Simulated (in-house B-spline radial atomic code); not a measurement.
**Ds⁶³⁺: binding energies from hole states**

Aim: binding energies of the shells of Ds⁶³⁺, from runs with electrons taken out, set against the orbital energies of the parent.

Program: in-house B-spline radial atomic code version 1. Level of theory: Dirac-Hartree-Fock, average of configuration, Fermi nucleus, basis-set limit. These are calculated values, not measurements, unless marked.

### Step 1. The system

| Item | Value |
| --- | --- |
| element | darmstadtium (Z = 110) |
| charge | +63 |
| electrons | 47 |
| configuration | [Kr] 4d10 4f1 |
| Hamiltonian | Dirac-Coulomb |
| nucleus | Fermi, rms radius 6.052 fm |

The outer shells:

[Kr] 4d10 4f1
```
[Kr] core
4d [↑↓][↑↓][↑↓][↑↓][↑↓]
4f [↑ ][  ][  ][  ][  ][  ][  ]
```

The boxes draw the filling by Hund's rule, which heavy ions in jj coupling don't follow; these runs average over all states of the configuration.

The configuration is taken from the isoelectronic series, and need not be the lowest at this charge.

Settings of the run:

```ini
Z = 110
electrons = 47.0
configuration = [Kr] 4d10 4f1
hamiltonian = dirac
method = hf
spin_polarised = False
nucleus = fermi
rms_radius = 6.0522139476378785
mass_number = 282
atomic_mass = 282.166174
speed_of_light = 137.035999084
```

From the earlier run of the reference: total energy -41913.755917 hartree. Levels, eight at most:

```
orbital  occupation  energy (eV)  <r> (bohr)
  3d5/2           6     -9389.89      0.1116
  4s1/2           2     -6013.22      0.2257
  4p1/2           2     -5780.01      0.2205
  4p3/2           4     -4994.71      0.2541
  4d3/2           4     -4639.95      0.2424
  4d5/2           6     -4501.61      0.2512
  4f5/2    0.428571     -4116.29      0.2245
  4f7/2    0.571429     -4072.82      0.2284
```

### Step 2. The 3d5/2 hole

In configurations, a minus sign after the shell means j = l − 1/2 and a plus sign j = l + 1/2; the count of electrons follows.

Changes to the settings of step 1:

```diff
@@ -1,4 +1,4 @@
 Z = 110
-electrons = 47.0
-configuration = [Kr] 4d10 4f1
+electrons = 46.0
+configuration = 1s2 2s2 2p6 3s2 3p6 3d-4 3d+5 4s2 4p6 4d10 4f1
 hamiltonian = dirac
```

From the run's result record (rounded, not every field):

```text
{
  "status": "converged",
  "iterations": 8,
  "energy [hartree]": {"total": -41569.1116545, "kinetic": 59358.8128979, "nuclear": -108113.308497, "coulomb": 7673.99213469, "exact_exchange": -488.608190023},
  "breit [hartree]": {"gaunt": 79.55733, "retardation": -7.936422, "frequency_dependence": -2.351352},
  "qed [hartree]": {"self_energy": 78.48581, "uehling": -27.02934, "wichmann_kroll": 1.690714},
  "recoil [hartree]": 0.0422004,
  "total_with_corrections [hartree]": -41446.6527147,
  "orbitals [hartree, bohr; first row names the columns]": [
    ["name", "occ", "eps", "<r>"],
    ["1s1/2", 2.0, -6873.0429, 0.010168],
    ["2s1/2", 2.0, -1502.9125, 0.041688],
    ["2p1/2", 2.0, -1464.3415, 0.032575],
    ["2p3/2", 4.0, -1104.0518, 0.045529],
    ["3s1/2", 2.0, -501.56946, 0.10922],
    ["3p1/2", 2.0, -483.89321, 0.10116],
    ["3p3/2", 4.0, -394.1391, 0.12322],
    ["3d3/2", 4.0, -367.84964, 0.10503],
    ["3d5/2", 5.0, -352.08884, 0.11153],
    ["4s1/2", 2.0, -225.49061, 0.22437],
    ["4p1/2", 2.0, -217.02955, 0.21901],
    ["4p3/2", 4.0, -187.67595, 0.25231],
    ["4d3/2", 4.0, -174.86442, 0.24012],
    ["4d5/2", 6.0, -169.59897, 0.24846],
    ["4f5/2", 0.42857, -155.82036, 0.22172],
    ["4f7/2", 0.57143, -154.04605, 0.22579]
  ],
  "sum_r [bohr^k]": {"-1": 983.5866, "1": 6.813625, "2": 1.523164},
  "energy_minus_base [hartree]": 344.644262,
  "energy_minus_base_with_corrections [hartree]": 344.156799
}
```

It took 0.54 s on 1 thread, shared host.

energy_minus_base is the energy less that of the reference run.

### Step 3. The 4s hole

Changes to the settings of step 2:

```diff
@@ -2,3 +2,3 @@
 electrons = 46.0
-configuration = 1s2 2s2 2p6 3s2 3p6 3d-4 3d+5 4s2 4p6 4d10 4f1
+configuration = 1s2 2s2 2p6 3s2 3p6 3d10 4s1 4p6 4d10 4f1
 hamiltonian = dirac
```

Result record:

```text
{
  "status": "converged",
  "iterations": 8,
  "energy [hartree]": {"total": -41692.8565398, "kinetic": 59355.6585627, "nuclear": -108326.37877, "coulomb": 7770.85669878, "exact_exchange": -492.993031237},
  "breit [hartree]": {"gaunt": 79.7419, "retardation": -7.965858, "frequency_dependence": -2.364644},
  "qed [hartree]": {"self_energy": 78.07553, "uehling": -26.86751, "wichmann_kroll": 1.681495},
  "recoil [hartree]": 0.04201949,
  "total_with_corrections [hartree]": -41570.5136112,
  "orbitals [hartree, bohr; first row names the columns]": [
    ["name", "occ", "eps", "<r>"],
    ["1s1/2", 2.0, -6869.7903, 0.010167],
    ["2s1/2", 2.0, -1499.1319, 0.041698],
    ["2p1/2", 2.0, -1460.6221, 0.032574],
    ["2p3/2", 4.0, -1100.503, 0.04555],
    ["3s1/2", 2.0, -499.05655, 0.10951],
    ["3p1/2", 2.0, -481.19122, 0.10138],
    ["3p3/2", 4.0, -392.18773, 0.1235],
    ["3d3/2", 4.0, -365.12732, 0.10539],
    ["3d5/2", 6.0, -349.56946, 0.11145],
    ["4s1/2", 1.0, -224.79834, 0.22494],
    ["4p1/2", 2.0, -215.82884, 0.21979],
    ["4p3/2", 4.0, -186.754, 0.25331],
    ["4d3/2", 4.0, -174.00608, 0.24121],
    ["4d5/2", 6.0, -168.86163, 0.24992],
    ["4f5/2", 0.42857, -154.98221, 0.22314],
    ["4f7/2", 0.57143, -153.35695, 0.22698]
  ],
  "sum_r [bohr^k]": {"-1": 985.5187, "1": 6.724623, "2": 1.491986},
  "energy_minus_base [hartree]": 220.899377,
  "energy_minus_base_with_corrections [hartree]": 220.295903
}
```

Run time: 0.53 s. Hardware: 1 thread, shared host.

### Step 4. The 4p1/2 hole

Changes to the settings of step 3:

```diff
@@ -2,3 +2,3 @@
 electrons = 46.0
-configuration = 1s2 2s2 2p6 3s2 3p6 3d10 4s1 4p6 4d10 4f1
+configuration = 1s2 2s2 2p6 3s2 3p6 3d10 4s2 4p-1 4p+4 4d10 4f1
 hamiltonian = dirac
```

Result record:

```text
{
  "status": "converged",
  "iterations": 8,
  "energy [hartree]": {"total": -41701.4365481, "kinetic": 59366.7818955, "nuclear": -108340.625112, "coulomb": 7765.95610861, "exact_exchange": -493.54943994},
  "breit [hartree]": {"gaunt": 79.54507, "retardation": -7.956654, "frequency_dependence": -2.377607},
  "qed [hartree]": {"self_energy": 78.374, "uehling": -26.97379, "wichmann_kroll": 1.686656},
  "recoil [hartree]": 0.04253614,
  "total_with_corrections [hartree]": -41579.0963331,
  "orbitals [hartree, bohr; first row names the columns]": [
    ["name", "occ", "eps", "<r>"],
    ["1s1/2", 2.0, -6870.3156, 0.010167],
    ["2s1/2", 2.0, -1499.445, 0.04169],
    ["2p1/2", 2.0, -1460.7102, 0.032578],
    ["2p3/2", 4.0, -1100.7158, 0.045547],
    ["3s1/2", 2.0, -499.30088, 0.10941],
    ["3p1/2", 2.0, -481.13467, 0.10147],
    ["3p3/2", 4.0, -392.31323, 0.1235],
    ["3d3/2", 4.0, -365.18806, 0.10537],
    ["3d5/2", 6.0, -349.6772, 0.11144],
    ["4s1/2", 2.0, -224.39877, 0.22508],
    ["4p1/2", 1.0, -216.31237, 0.21963],
    ["4p3/2", 4.0, -187.00038, 0.25313],
    ["4d3/2", 4.0, -173.81933, 0.24131],
    ["4d5/2", 6.0, -168.97007, 0.24982],
    ["4f5/2", 0.42857, -154.9462, 0.22309],
    ["4f7/2", 0.57143, -153.424, 0.22693]
  ],
  "sum_r [bohr^k]": {"-1": 985.6518, "1": 6.728699, "2": 1.493551},
  "energy_minus_base [hartree]": 212.319369,
  "energy_minus_base_with_corrections [hartree]": 211.713181
}
```

Run time: 0.53 s. Hardware: 1 thread, shared host.

### Step 5. The 4p3/2 hole

Changes to the settings of step 4:

```diff
@@ -2,3 +2,3 @@
 electrons = 46.0
-configuration = 1s2 2s2 2p6 3s2 3p6 3d10 4s2 4p-1 4p+4 4d10 4f1
+configuration = 1s2 2s2 2p6 3s2 3p6 3d10 4s2 4p-2 4p+3 4d10 4f1
 hamiltonian = dirac
```

Result record:

```text
{
  "status": "converged",
  "iterations": 8,
  "energy [hartree]": {"total": -41730.2676445, "kinetic": 59494.0733692, "nuclear": -108516.244875, "coulomb": 7786.6038953, "exact_exchange": -494.700033813},
  "breit [hartree]": {"gaunt": 79.81062, "retardation": -7.959038, "frequency_dependence": -2.318299},
  "qed [hartree]": {"self_energy": 78.41696, "uehling": -27.01929, "wichmann_kroll": 1.689989},
  "recoil [hartree]": 0.04211787,
  "total_with_corrections [hartree]": -41607.6045868,
  "orbitals [hartree, bohr; first row names the columns]": [
    ["name", "occ", "eps", "<r>"],
    ["1s1/2", 2.0, -6869.1784, 0.010167],
    ["2s1/2", 2.0, -1498.7806, 0.041694],
    ["2p1/2", 2.0, -1460.1851, 0.032575],
    ["2p3/2", 4.0, -1100.0367, 0.045555],
    ["3s1/2", 2.0, -498.79138, 0.10945],
    ["3p1/2", 2.0, -480.82788, 0.10139],
    ["3p3/2", 4.0, -391.78093, 0.12367],
    ["3d3/2", 4.0, -364.75362, 0.10542],
    ["3d5/2", 6.0, -349.18245, 0.11148],
    ["4s1/2", 2.0, -224.18348, 0.22509],
    ["4p1/2", 2.0, -215.85793, 0.21986],
    ["4p3/2", 3.0, -186.84025, 0.25316],
    ["4d3/2", 4.0, -173.86492, 0.24136],
    ["4d5/2", 6.0, -168.59484, 0.25007],
    ["4f5/2", 0.42857, -154.77269, 0.2234],
    ["4f7/2", 0.57143, -153.11409, 0.22721]
  ],
  "sum_r [bohr^k]": {"-1": 987.2494, "1": 6.698836, "2": 1.47768},
  "energy_minus_base [hartree]": 183.488272,
  "energy_minus_base_with_corrections [hartree]": 183.204927
}
```

It took 0.53 s on 1 thread, shared host.

### Step 6. The 4d3/2 hole

Changes to the settings of step 5:

```diff
@@ -2,3 +2,3 @@
 electrons = 46.0
-configuration = 1s2 2s2 2p6 3s2 3p6 3d10 4s2 4p-2 4p+3 4d10 4f1
+configuration = 1s2 2s2 2p6 3s2 3p6 3d10 4s2 4p6 4d-3 4d+6 4f1
 hamiltonian = dirac
```

Result record:

```text
{
  "status": "converged",
  "iterations": 8,
  "energy [hartree]": {"total": -41743.316158, "kinetic": 59509.393213, "nuclear": -108537.446222, "coulomb": 7780.46353215, "exact_exchange": -495.726680886},
  "breit [hartree]": {"gaunt": 79.89431, "retardation": -7.984795, "frequency_dependence": -2.359362},
  "qed [hartree]": {"self_energy": 78.48098, "uehling": -27.01964, "wichmann_kroll": 1.690107},
  "recoil [hartree]": 0.0421945,
  "total_with_corrections [hartree]": -41620.5723653,
  "orbitals [hartree, bohr; first row names the columns]": [
    ["name", "occ", "eps", "<r>"],
    ["1s1/2", 2.0, -6869.0872, 0.010167],
    ["2s1/2", 2.0, -1498.9771, 0.041695],
    ["2p1/2", 2.0, -1460.2393, 0.032576],
    ["2p3/2", 4.0, -1100.3064, 0.045552],
    ["3s1/2", 2.0, -499.01159, 0.10942],
    ["3p1/2", 2.0, -480.98316, 0.10138],
    ["3p3/2", 4.0, -392.02908, 0.12353],
    ["3d3/2", 4.0, -364.84175, 0.10553],
    ["3d5/2", 6.0, -349.40413, 0.11145],
    ["4s1/2", 2.0, -224.47043, 0.2251],
    ["4p1/2", 2.0, -215.71432, 0.21983],
    ["4p3/2", 4.0, -186.90174, 0.25321],
    ["4d3/2", 3.0, -173.95591, 0.24116],
    ["4d5/2", 6.0, -168.85343, 0.24996],
    ["4f5/2", 0.42857, -154.71294, 0.22321],
    ["4f7/2", 0.57143, -153.26254, 0.22713]
  ],
  "sum_r [bohr^k]": {"-1": 987.4421, "1": 6.709065, "2": 1.482756},
  "energy_minus_base [hartree]": 170.439759,
  "energy_minus_base_with_corrections [hartree]": 170.237149
}
```

Wall time 0.53 s (1 thread, shared host).

### Step 7. The 4d5/2 hole

Changes to the settings of step 6:

```diff
@@ -2,3 +2,3 @@
 electrons = 46.0
-configuration = 1s2 2s2 2p6 3s2 3p6 3d10 4s2 4p6 4d-3 4d+6 4f1
+configuration = 1s2 2s2 2p6 3s2 3p6 3d10 4s2 4p6 4d-4 4d+5 4f1
 hamiltonian = dirac
```

Result record:

```text
{
  "status": "converged",
  "iterations": 8,
  "energy [hartree]": {"total": -41748.3904319, "kinetic": 59525.1314393, "nuclear": -108563.24497, "coulomb": 7785.65361864, "exact_exchange": -495.930520208},
  "breit [hartree]": {"gaunt": 79.96065, "retardation": -7.984873, "frequency_dependence": -2.355355},
  "qed [hartree]": {"self_energy": 78.4699, "uehling": -27.01909, "wichmann_kroll": 1.690075},
  "recoil [hartree]": 0.04219971,
  "total_with_corrections [hartree]": -41625.5869152,
  "orbitals [hartree, bohr; first row names the columns]": [
    ["name", "occ", "eps", "<r>"],
    ["1s1/2", 2.0, -6868.8485, 0.010167],
    ["2s1/2", 2.0, -1498.786, 0.041696],
    ["2p1/2", 2.0, -1460.1111, 0.032579],
    ["2p3/2", 4.0, -1100.0642, 0.045553],
    ["3s1/2", 2.0, -498.89502, 0.10943],
    ["3p1/2", 2.0, -480.89798, 0.10139],
    ["3p3/2", 4.0, -391.90363, 0.12353],
    ["3d3/2", 4.0, -364.84654, 0.10541],
    ["3d5/2", 6.0, -349.21671, 0.1116],
    ["4s1/2", 2.0, -224.40964, 0.22512],
    ["4p1/2", 2.0, -215.947, 0.21988],
    ["4p3/2", 4.0, -186.71489, 0.2533],
    ["4d3/2", 4.0, -173.93674, 0.24133],
    ["4d5/2", 5.0, -168.77737, 0.24991],
    ["4f5/2", 0.42857, -154.81324, 0.22336],
    ["4f7/2", 0.57143, -153.08515, 0.22713]
  ],
  "sum_r [bohr^k]": {"-1": 987.6766, "1": 6.70164, "2": 1.478705},
  "energy_minus_base [hartree]": 165.365485,
  "energy_minus_base_with_corrections [hartree]": 165.222599
}
```

Run time: 0.61 s. Hardware: 1 thread, shared host.

Radial density 4πr²n(r) and radial functions P(r) = rR(r):

| r (bohr) | 4πr²n | 4d5/2 | 4f7/2 |
| --- | --- | --- | --- |
| 0.000924 | 60.33 | 0.0001 | 0.0000 |
| 0.00133 | 86.45 | 0.0002 | 0.0000 |
| 0.00190 | 117.8 | 0.0005 | 0.0000 |
| 0.00273 | 152.3 | 0.0015 | 0.0000 |
| 0.00392 | 181.8 | 0.0041 | 0.0000 |
| 0.00563 | 195.7 | 0.0109 | 0.0001 |
| 0.00808 | 187.3 | 0.0285 | 0.0005 |
| 0.0116 | 167.9 | 0.0715 | 0.0020 |
| 0.0166 | 169.0 | 0.1686 | 0.0072 |
| 0.0239 | 203.9 | 0.3726 | 0.0250 |
| 0.0343 | 220.3 | 0.7286 | 0.0800 |
| 0.0492 | 187.6 | 1.1969 | 0.2308 |
| 0.0707 | 196.0 | 1.4798 | 0.5828 |
| 0.101 | 203.8 | 0.9929 | 1.2071 |
| 0.146 | 113.3 | -0.5888 | 1.9778 |
| 0.209 | 106.1 | -2.1042 | 2.2657 |
| 0.300 | 66.66 | -1.9847 | 1.6151 |
| 0.430 | 7.998 | -0.7588 | 0.5911 |
| 0.618 | 0.1028 | -0.0944 | 0.0810 |
| 0.887 | 6.536e-05 | -0.0026 | 0.0027 |

On the record's full grid the radial density has clear maxima near r = 0.0056, 0.034, 0.085, 0.21 bohr.

### Step 8. The 4f hole

Changes to the settings of step 7:

```diff
@@ -2,3 +2,3 @@
 electrons = 46.0
-configuration = 1s2 2s2 2p6 3s2 3p6 3d10 4s2 4p6 4d-4 4d+5 4f1
+configuration = 1s2 2s2 2p6 3s2 3p6 3d10 4s2 4p6 4d10
 hamiltonian = dirac
```

Result record:

```text
{
  "status": "converged",
  "iterations": 8,
  "energy [hartree]": {"total": -41763.4811755, "kinetic": 59542.256387, "nuclear": -108589.075252, "coulomb": 7783.33267922, "exact_exchange": -499.994989829},
  "breit [hartree]": {"gaunt": 80.07268, "retardation": -8.002021, "frequency_dependence": -2.35882},
  "qed [hartree]": {"self_energy": 78.4801, "uehling": -27.01809, "wichmann_kroll": 1.690015},
  "recoil [hartree]": 0.04224249,
  "total_with_corrections [hartree]": -41640.5750735,
  "orbitals [hartree, bohr; first row names the columns]": [
    ["name", "occ", "eps", "<r>"],
    ["1s1/2", 2.0, -6868.6062, 0.010167],
    ["2s1/2", 2.0, -1498.6828, 0.041701],
    ["2p1/2", 2.0, -1459.9305, 0.032582],
    ["2p3/2", 4.0, -1100.0216, 0.045562],
    ["3s1/2", 2.0, -499.16062, 0.10945],
    ["3p1/2", 2.0, -481.11767, 0.10141],
    ["3p3/2", 4.0, -392.18016, 0.12355],
    ["3d3/2", 4.0, -365.03078, 0.10542],
    ["3d5/2", 6.0, -349.49732, 0.11148],
    ["4s1/2", 2.0, -224.67398, 0.22503],
    ["4p1/2", 2.0, -216.12614, 0.21977],
    ["4p3/2", 4.0, -187.01887, 0.25311],
    ["4d3/2", 4.0, -174.04076, 0.24119],
    ["4d5/2", 6.0, -168.89916, 0.24988]
  ],
  "sum_r [bohr^k]": {"-1": 987.9114, "1": 6.723727, "2": 1.491493},
  "energy_minus_base [hartree]": 150.274741,
  "energy_minus_base_with_corrections [hartree]": 150.234441
}
```

It took 0.35 s on 1 thread, shared host.

### Step 9. What the holes cost

| hole | ΔSCF (eV) | with Breit, QED, recoil (eV) | −ε of the parent (eV) | −ε less ΔSCF (eV) |
| --- | --- | --- | --- | --- |
| 3d5/2 | 9378.25 | 9364.98 | 9389.89 | 11.64 |
| 4s | 6010.98 | 5994.56 | 6013.22 | 2.24 |
| 4p1/2 | 5777.50 | 5761.01 | 5780.01 | 2.50 |
| 4p3/2 | 4992.97 | 4985.26 | 4994.71 | 1.73 |
| 4d3/2 | 4637.90 | 4632.39 | 4639.95 | 2.05 |
| 4d5/2 | 4499.82 | 4495.94 | 4501.61 | 1.78 |
| 4f | 4089.18 | 4088.09 | - | - |

Every ΔSCF value lies below −ε, since the other electrons relax into the hole: by 11.6 eV for 3d5/2 and 1.78 eV for 4d5/2. A dash stands where an open shell is averaged over j, so that no single parent level belongs to the hole. Values are for the free ion, measured from the vacuum level.
